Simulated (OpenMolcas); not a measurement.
# Nb²⁺ among point charges: CASSCF levels and susceptibility

How does a field of 5 point charges split the states of Nb²⁺, and what χT follows?

Program: OpenMolcas 26.06. Level of theory: state-averaged CASSCF, spin-orbit coupling by RASSI with atomic mean-field integrals. These are calculated values, not measurements, unless marked.

1 further run of the same task is left out (it didn't finish).

**1. The system**

- Species: Nb²⁺ (niobium, Z = 41, 39 electrons)
- Basis: ANO-RCC-VDZP [6s5p3d1f], 43 functions
- Scalar Hamiltonian: DKH2, point nucleus
- Inactive shells: 1s 2s 2p 3s 3p 3d 4s 4p
- Active space: 3 electrons in 5 orbitals (4d)
- Some configurations of this space: 4d3
- Orbitals: optimised for each spin and parity, averaged over all roots

Outer shells as boxes (Hund's rule):

4d3
```
4d [↑ ][↑ ][↑ ][  ][  ]
```

The ion sits among 5 point charges of -2 e arranged as a square pyramid (C4v), 2.32 Å from the ion, with the axial distance 2.134 Å. The active orbitals were held to one l.

Each step is its own input file, run in one work folder so that later steps find the files of earlier ones. Labels, J, g values, rates, χT and fits are worked out afterwards by a script from the matrices that RASSI stores.

**2. One- and two-electron integrals**

a.inp reads:

```
&GATEWAY
Coord
1

Nb 0.0 0.0 0.0
Basis=ANO-RCC-VDZP
Group=NoSym
NoMove
AngMom=0.0 0.0 0.0
AMFI
XField
5 Angstrom 0
2.320000 0.000000 0.000000 -2.000000
0.000000 2.320000 0.000000 -2.000000
-2.320000 0.000000 0.000000 -2.000000
0.000000 -2.320000 0.000000 -2.000000
0.000000 0.000000 2.134400 -2.000000
&SEWARD
```

The run is started by

```sh
$ OMP_NUM_THREADS=1 MOLCAS_MEM=1689 MOLCAS_PROJECT=a pymolcas a.inp > a.log
```

The program printed:

```text
Basis set label: NB.ANO-RCC...6S5P3D1F.

      Electronic valence basis set:
      ------------------
      Associated Effective Charge  41.000000 au
      Associated Actual Charge     41.000000 au
      Nuclear Model: Point charge

      Shell  nPrim  nBasis  Cartesian Spherical Contaminant
         s      21       6        X
         p      18       5        X
         d      13       3                 X
         f       6       1                 X
                  Relativistic Douglas-Kroll-Hess integrals:
                    - DKH order of Hamiltonian: 2
                    - DKH order of Properties : 0
                  Atomic mean-field integrals
```

**3. Reference wave functions, quartets, 10 roots**

a.inp reads:

```
&RASSCF
FileOrb=start.orb
Symmetry=1
Spin=4
nActEl=3 0 0
Inactive=18
Ras2=5
CIRoot=10 10 1
SDav=10
CIMx=300
Iter=120 100
PrWF=0.3
OrbListing=Nothing
MaxOrb=0
SupSym
1
15 10 11 12 13 14 19 20 21 22 23 32 33 34 35 36
>>> COPY $Project.JobIph JOB001
```

The run is started by

```sh
$ OMP_NUM_THREADS=1 MOLCAS_MEM=1689 MOLCAS_PROJECT=a pymolcas a.inp > a.log
```

start.orb holds the contracted functions of the basis, ordered by shell, or the orbitals of the step before.

The program printed, shortened:

```text
[...]
      Number of active orbitals                  5
[...]
      Spin quantum number                      1.5
[...]
      Active orbitals                            5
[...]
      Number of CSFs                            10
      Number of root(s) required                10
[...]
      Convergence after  8 iterations
[...]
      Natural orbitals and occupation numbers for root  1
      sym 1:   1.000000   1.000000   0.000000   1.000000   0.000000
      Natural orbitals and occupation numbers for root  2
      sym 1:   1.000000   0.021632   0.978368   0.978368   0.021632
      Natural orbitals and occupation numbers for root  3
      sym 1:   0.978368   0.978368   1.000000   0.021632   0.021632
::    RASSCF root number  1 Total energy:  -3820.82697805
::    RASSCF root number  2 Total energy:  -3820.78098543
::    RASSCF root number  3 Total energy:  -3820.78098543
[...]
::    RASSCF root number  7 Total energy:  -3820.73489792
::    RASSCF root number  8 Total energy:  -3820.70084954
::    RASSCF root number  9 Total energy:  -3820.70084954
::    RASSCF root number 10 Total energy:  -3820.68709702
```

**4. CASSCF: doublets, 40 roots**

a.inp reads:

```
&RASSCF
FileOrb=start.orb
Symmetry=1
Spin=2
nActEl=3 0 0
Inactive=18
Ras2=5
CIRoot=40 40 1
SDav=40
CIMx=300
Iter=120 100
PrWF=0.3
OrbListing=Nothing
MaxOrb=0
SupSym
1
15 10 11 12 13 14 19 20 21 22 23 32 33 34 35 36
>>> COPY $Project.JobIph JOB002
```

The run is started by

```sh
$ OMP_NUM_THREADS=1 MOLCAS_MEM=1689 MOLCAS_PROJECT=a pymolcas a.inp > a.log
```

The program printed, shortened:

```text
[...]
      Number of active orbitals                  5
[...]
      Spin quantum number                      0.5
[...]
      Active orbitals                            5
[...]
      Number of CSFs                            40
      Number of root(s) required                40
[...]
      Convergence after  7 iterations
[...]
      Natural orbitals and occupation numbers for root  1
      sym 1:   1.858213   0.125895   0.033350   0.980054   0.002487
      Natural orbitals and occupation numbers for root  2
      sym 1:   1.858213   0.125895   0.002487   0.980054   0.033350
      Natural orbitals and occupation numbers for root  3
      sym 1:   0.998571   0.076917   0.922463   0.998571   0.003479
::    RASSCF root number  1 Total energy:  -3820.78550965
::    RASSCF root number  2 Total energy:  -3820.78550965
::    RASSCF root number  3 Total energy:  -3820.77515208
[...]
::    RASSCF root number 27 Total energy:  -3820.65338494
::    RASSCF root number 28 Total energy:  -3820.65338494
::    RASSCF root number 29 Total energy:  -3820.64868645
::    RASSCF root number 30 Total energy:  -3820.64868645
```

**5. RASSI: spin-orbit coupling between the states**

a.inp reads:

```
&RASSI
NrOfJobIphs=2 10 40
1 2 3 4 5 6 7 8 9 10
1 2 3 4 5 6 7 8 9 10 11 12 13 14 15 16 17 18 19 20 21 22 23 24 25 26 27
28 29 30 31 32 33 34 35 36 37 38 39 40
IphNames
JOB001
JOB002
EJob
SpinOrbit
DIPRint=1.0
SOCoupling=1000.0
Subsets=2
Property=9
'ANGMOM' 1 'ANGMOM' 2 'ANGMOM' 3 'MLTPL  1' 1 'MLTPL  1' 2 'MLTPL  1' 3
'AMFI' 1 'AMFI' 2 'AMFI' 3
SOProperty=3
'ANGMOM' 1 'ANGMOM' 2 'ANGMOM' 3
```

The program printed:

```text
SPIN-FREE ENERGIES:
  (Shifted by EMIN (a.u.) =      -3820.8269780466)

 SF State       Relative EMIN(au)   Rel lowest level(eV)    D:o, cm**(-1)      L_eff

     1             0.0000000000        0.0000000000              0.0000         2.9
    11             0.0414683928        1.1284124524           9101.2602         3.8
    12             0.0414683928        1.1284124524           9101.2602         3.8
     2             0.0459926169        1.2515228621          10094.2126         2.9
     3             0.0459926169        1.2515228621          10094.2126         2.9
     4             0.0466011770        1.2680826280          10227.7762         1.9
     5             0.0516770532        1.4062042549          11341.8022         3.0
    13             0.0518259620        1.4102562695          11374.4839         3.9
    14             0.0552089779        1.5023128217          12116.9701         3.9
    15             0.0559648166        1.5228802401          12282.8575         4.0
    16             0.0711958091        1.9373366597          15625.6740         3.7
    17             0.0890764464        2.4238935881          19550.0202         4.5
    18             0.0905582770        2.4642162538          19875.2445         3.5
    19             0.0913359422        2.4853776010          20045.9222         3.9
    20             0.0915481373        2.4911517252          20092.4937         3.8
    21             0.0915481373        2.4911517252          20092.4937         3.8
     7             0.0920801315        2.5056280235          20209.2529         2.9
     6             0.0920801315        2.5056280235          20209.2529         2.9
    22             0.0978755540        2.6633295036          21481.2011         4.2
    23             0.0978755540        2.6633295036          21481.2011         4.2
    24             0.1004430054        2.7331934162          22044.6916         3.8
    25             0.1130499084        3.0762447213          24811.5870         3.2
    26             0.1130499084        3.0762447213          24811.5870         3.2
    27             0.1138709731        3.0985870300          24991.7898         2.7
    28             0.1249917461        3.4011986799          27432.5174         3.4
     8             0.1261285088        3.4321315695          27682.0080         1.2
     9             0.1261285088        3.4321315695          27682.0080         1.2
    29             0.1285546346        3.4981498165          28214.4810         3.2
    10             0.1398810220        3.8063565192          30700.3357         2.4
    30             0.1453750346        3.9558562165          31906.1321         4.1
    31             0.1453750346        3.9558562165          31906.1321         4.1
    32             0.1506915150        4.1005250173          33072.9647         4.4
    33             0.1506915150        4.1005250173          33072.9647         4.4
    34             0.1509966367        4.1088278043          33139.9312         3.4
    35             0.1616436323        4.3985473136          35476.6766         3.3
    36             0.1679276165        4.5695432340          36855.8517         3.0
    37             0.1735931037        4.7237089946          38099.2824         3.0
    38             0.1735931037        4.7237089946          38099.2824         3.0
    39             0.1782915928        4.8515613968          39130.4816         3.5
    40             0.1782915928        4.8515613968          39130.4816         3.5
Eigenvalues of complex Hamiltonian:
   -----------------------------------
  (Shifted by EMIN (a.u.) =      -3820.8269780466)

 SO State       Relative EMIN(au)   Rel lowest level(eV)    D:o, cm**(-1)     J-value

     1            -0.0003486590        0.0000000000              0.0000         2.5
     2            -0.0003486590        0.0000000000              0.0000         2.5
     3            -0.0003387401        0.0002699075              2.1770         2.8
     4            -0.0003387401        0.0002699075              2.1770         2.8
     5             0.0391726848        1.0754305505           8673.9324         3.5
     6             0.0391726848        1.0754305505           8673.9324         3.5
     7             0.0414400860        1.1371296814           9171.5694         3.4
     8             0.0414400860        1.1371296814           9171.5694         3.4
     9             0.0442214654        1.2128148705           9782.0116         2.3
    10             0.0442214654        1.2128148705           9782.0116         2.3
    11             0.0449472024        1.2325631804           9941.2925         2.1
    12             0.0449472024        1.2325631804           9941.2925         2.1
    13             0.0450440137        1.2351975513           9962.5401         2.4
    14             0.0450440137        1.2351975513           9962.5401         2.4
    15             0.0463719813        1.2713333908          10253.9953         2.5
    16             0.0463719813        1.2713333908          10253.9953         2.5
    17             0.0473766875        1.2986728367          10474.5028         3.0
    18             0.0473766875        1.2986728367          10474.5028         3.0
    19             0.0477987190        1.3101569012          10567.1281         2.7
    20             0.0477987190        1.3101569012          10567.1281         2.7
    21             0.0503148708        1.3786248792          11119.3595         2.9
    22             0.0503148708        1.3786248792          11119.3595         2.9
    23             0.0518685302        1.4209021061          11460.3484         2.6
    24             0.0518685302        1.4209021061          11460.3484         2.6
    25             0.0530910353        1.4541681627          11728.6572         3.0
    26             0.0530910353        1.4541681627          11728.6572         3.0
    27             0.0561385436        1.5370950890          12397.5080         3.0
    28             0.0561385436        1.5370950890          12397.5080         3.0
    29             0.0563160048        1.5419240542          12436.4562         3.3
    30             0.0563160048        1.5419240542          12436.4562         3.3
    31             0.0713262862        1.9503746189          15730.8322         3.4
    32             0.0713262862        1.9503746189          15730.8322         3.4
    33             0.0887033834        2.4232295213          19544.6642         3.8
    34             0.0887033834        2.4232295213          19544.6642         3.8
    35             0.0889416023        2.4297117894          19596.9472         3.5
    36             0.0889416023        2.4297117894          19596.9472         3.5
    37             0.0889442905        2.4297849386          19597.5372         3.0
    38             0.0889442905        2.4297849386          19597.5372         3.0
    39             0.0899410749        2.4569088226          19816.3061         2.9
    40             0.0899410749        2.4569088226          19816.3061         2.9
    41             0.0904117850        2.4697174982          19919.6150         2.9
Weights of the five most important spin-orbit-free states for each spin-orbit state.

 SO State  Total energy (au)           Spin-free states, spin, and weights
 -------------------------------------------------------------------------------------------------------
    1        -0.000349       1 1.5  0.9938    5 1.5  0.0026    3 1.5  0.0008    2 1.5  0.0008   12 0.5  0.0005
    2        -0.000349       1 1.5  0.9938    5 1.5  0.0026    3 1.5  0.0008    2 1.5  0.0008   12 0.5  0.0005
    3        -0.000339       1 1.5  0.9939    2 1.5  0.0019    3 1.5  0.0019   16 0.5  0.0006   24 0.5  0.0005
    4        -0.000339       1 1.5  0.9939    2 1.5  0.0019    3 1.5  0.0019   16 0.5  0.0006   24 0.5  0.0005
    5         0.039173      12 0.5  0.4340   11 0.5  0.4340    4 1.5  0.1161    5 1.5  0.0063   16 0.5  0.0043
    6         0.039173      12 0.5  0.4340   11 0.5  0.4340    4 1.5  0.1161    5 1.5  0.0063   16 0.5  0.0043
    7         0.041440      11 0.5  0.4233   12 0.5  0.4233    4 1.5  0.0880    5 1.5  0.0204   13 0.5  0.0203
    8         0.041440      11 0.5  0.4233   12 0.5  0.4233    4 1.5  0.0880    5 1.5  0.0204   13 0.5  0.0203
    9         0.044221       2 1.5  0.4840    3 1.5  0.4840   14 0.5  0.0159    4 1.5  0.0043   16 0.5  0.0037
   10         0.044221       2 1.5  0.4840    3 1.5  0.4840   14 0.5  0.0159    4 1.5  0.0043   16 0.5  0.0037
   11         0.044947       2 1.5  0.3153    3 1.5  0.3153    4 1.5  0.2377   13 0.5  0.0426   11 0.5  0.0406
   12         0.044947       2 1.5  0.3153    3 1.5  0.3153    4 1.5  0.2377   13 0.5  0.0426   11 0.5  0.0406
```

These steps took 11 s in all on 1 thread, shared host.

Spin-free states:

| state | degeneracy | E (cm-1) | free-ion L (%) |
| --- | --- | --- | --- |
| quartet | 1 | 0 | F (100) |
| doublet | 2 | 9101 | H (35) |
| quartet | 2 | 10094 | F (95) |
| quartet | 1 | 10228 | P (63) |
| quartet | 1 | 11342 | F (100) |
| doublet | 1 | 11374 | G (65) |
| doublet | 1 | 12117 | G (62) |
| doublet | 1 | 12283 | H (42) |
| doublet | 1 | 15626 | H (48) |
| doublet | 1 | 19550 | H (73) |
| doublet | 1 | 19875 | D (46) |
| doublet | 1 | 20046 | G (91) |
| doublet | 2 | 20092 | G (38) |
| quartet | 2 | 20209 | F (96) |
| doublet | 2 | 21481 | G (48) |
| doublet | 1 | 22045 | G (63) |
| doublet | 2 | 24812 | P (45) |
| doublet | 1 | 24992 | P (51) |
| doublet | 1 | 27433 | D (59) |
| quartet | 2 | 27682 | P (92) |
| doublet | 1 | 28214 | F (40) |
| quartet | 1 | 30700 | F (63) |
| doublet | 2 | 31906 | H (53) |
| doublet | 2 | 33073 | H (62) |

With spin-orbit coupling:

```json
{"E (cm-1)": "0.0", "Degeneracy": "2", "2S+1": "4", "g": "0.00 0.00 5.59"}
{"E (cm-1)": "2.2", "Degeneracy": "2", "2S+1": "4", "g": "1.86 3.74 3.74"}
{"E (cm-1)": "8674", "Degeneracy": "2", "2S+1": "2", "g": "0.15 0.15 4.16"}
{"E (cm-1)": "9172", "Degeneracy": "2", "2S+1": "2", "g": "0.13 0.13 0.18"}
{"E (cm-1)": "9782", "Degeneracy": "2", "2S+1": "4", "g": "0.60 0.60 3.04"}
{"E (cm-1)": "9941", "Degeneracy": "2", "2S+1": "4", "g": "0.40 2.28 2.28"}
{"E (cm-1)": "9963", "Degeneracy": "2", "2S+1": "4", "g": "0.34 0.87 0.87"}
{"E (cm-1)": "10254", "Degeneracy": "2", "2S+1": "4", "g": "3.21 3.21 4.10"}
{"E (cm-1)": "10475", "Degeneracy": "2", "2S+1": "4", "g": "0.55 4.10 4.10"}
{"E (cm-1)": "10567", "Degeneracy": "2", "2S+1": "4", "g": "0.06 0.06 4.73"}
{"E (cm-1)": "11119", "Degeneracy": "2", "2S+1": "4", "g": "2.04 3.06 3.06"}
{"E (cm-1)": "11460", "Degeneracy": "2", "2S+1": "4", "g": "0.04 0.04 6.04"}
{"E (cm-1)": "11729", "Degeneracy": "2", "2S+1": "2", "g": "0.04 2.59 2.59"}
{"E (cm-1)": "12398", "Degeneracy": "2", "2S+1": "2", "g": "1.95 1.95 3.29"}
{"E (cm-1)": "12436", "Degeneracy": "2", "2S+1": "2", "g": "2.03 2.16 2.16"}
{"E (cm-1)": "15731", "Degeneracy": "2", "2S+1": "2", "g": "1.67 2.14 2.14"}
{"E (cm-1)": "19545", "Degeneracy": "2", "2S+1": "2", "g": "0.73 0.73 2.47"}
{"E (cm-1)": "19597", "Degeneracy": "2", "2S+1": "2", "g": "0.74 0.74 0.94"}
{"E (cm-1)": "19598", "Degeneracy": "2", "2S+1": "2", "g": "0.38 1.73 1.73"}
{"E (cm-1)": "19816", "Degeneracy": "2", "2S+1": "2", "g": "0.26 0.26 2.18"}
{"E (cm-1)": "19920", "Degeneracy": "2", "2S+1": "2", "g": "0.59 0.59 1.84"}
{"E (cm-1)": "20383", "Degeneracy": "2", "2S+1": "4", "g": "1.09 1.09 3.96"}
{"E (cm-1)": "20599", "Degeneracy": "2", "2S+1": "4", "g": "2.36 2.77 2.77"}
{"E (cm-1)": "20824", "Degeneracy": "2", "2S+1": "2", "g": "0.43 0.43 1.64"}
```

The table of states holds 24 of 37 computed; the rest, higher up, is left out. Principal g values are given for doublets only; a zero marks a field direction without first-order Zeeman splitting.

Powder χT (cm³ K/mol): 1.53 at 2 K, 1.62 at 5 K, 1.63 at 10 K, 1.64 at 20 K, 1.64 at 50 K, 1.65 at 100 K, 1.66 at 150 K, 1.67 at 200 K, 1.68 at 250 K, 1.69 at 300 K.

**6. Results**

| quantity | value |
| --- | --- |
| method | CASSCF |
| spin-free ground state | quartet, 1-fold in its orbital part |
| first state of the same spin within the active space | quartet at 10100 cm⁻¹ |
| lowest level | 2-fold, g = 0.00, 0.00, 5.59 |
| next level | 2.2 cm⁻¹ |
| χT at 300 K | 1.69 cm³ K/mol |
| effective moment at 300 K | 3.68 μB |

The spin-free ground state (quartet) comes to 100 % from free-ion F terms and keeps the highest spin of the shell. χT at 300 K is 1.69, against 1.88 cm³ K/mol for the spin alone, so spin-orbit coupling lowers it. The field of point charges can differ much from that of real complexes. This is an electrostatic model: the charges have no orbitals.
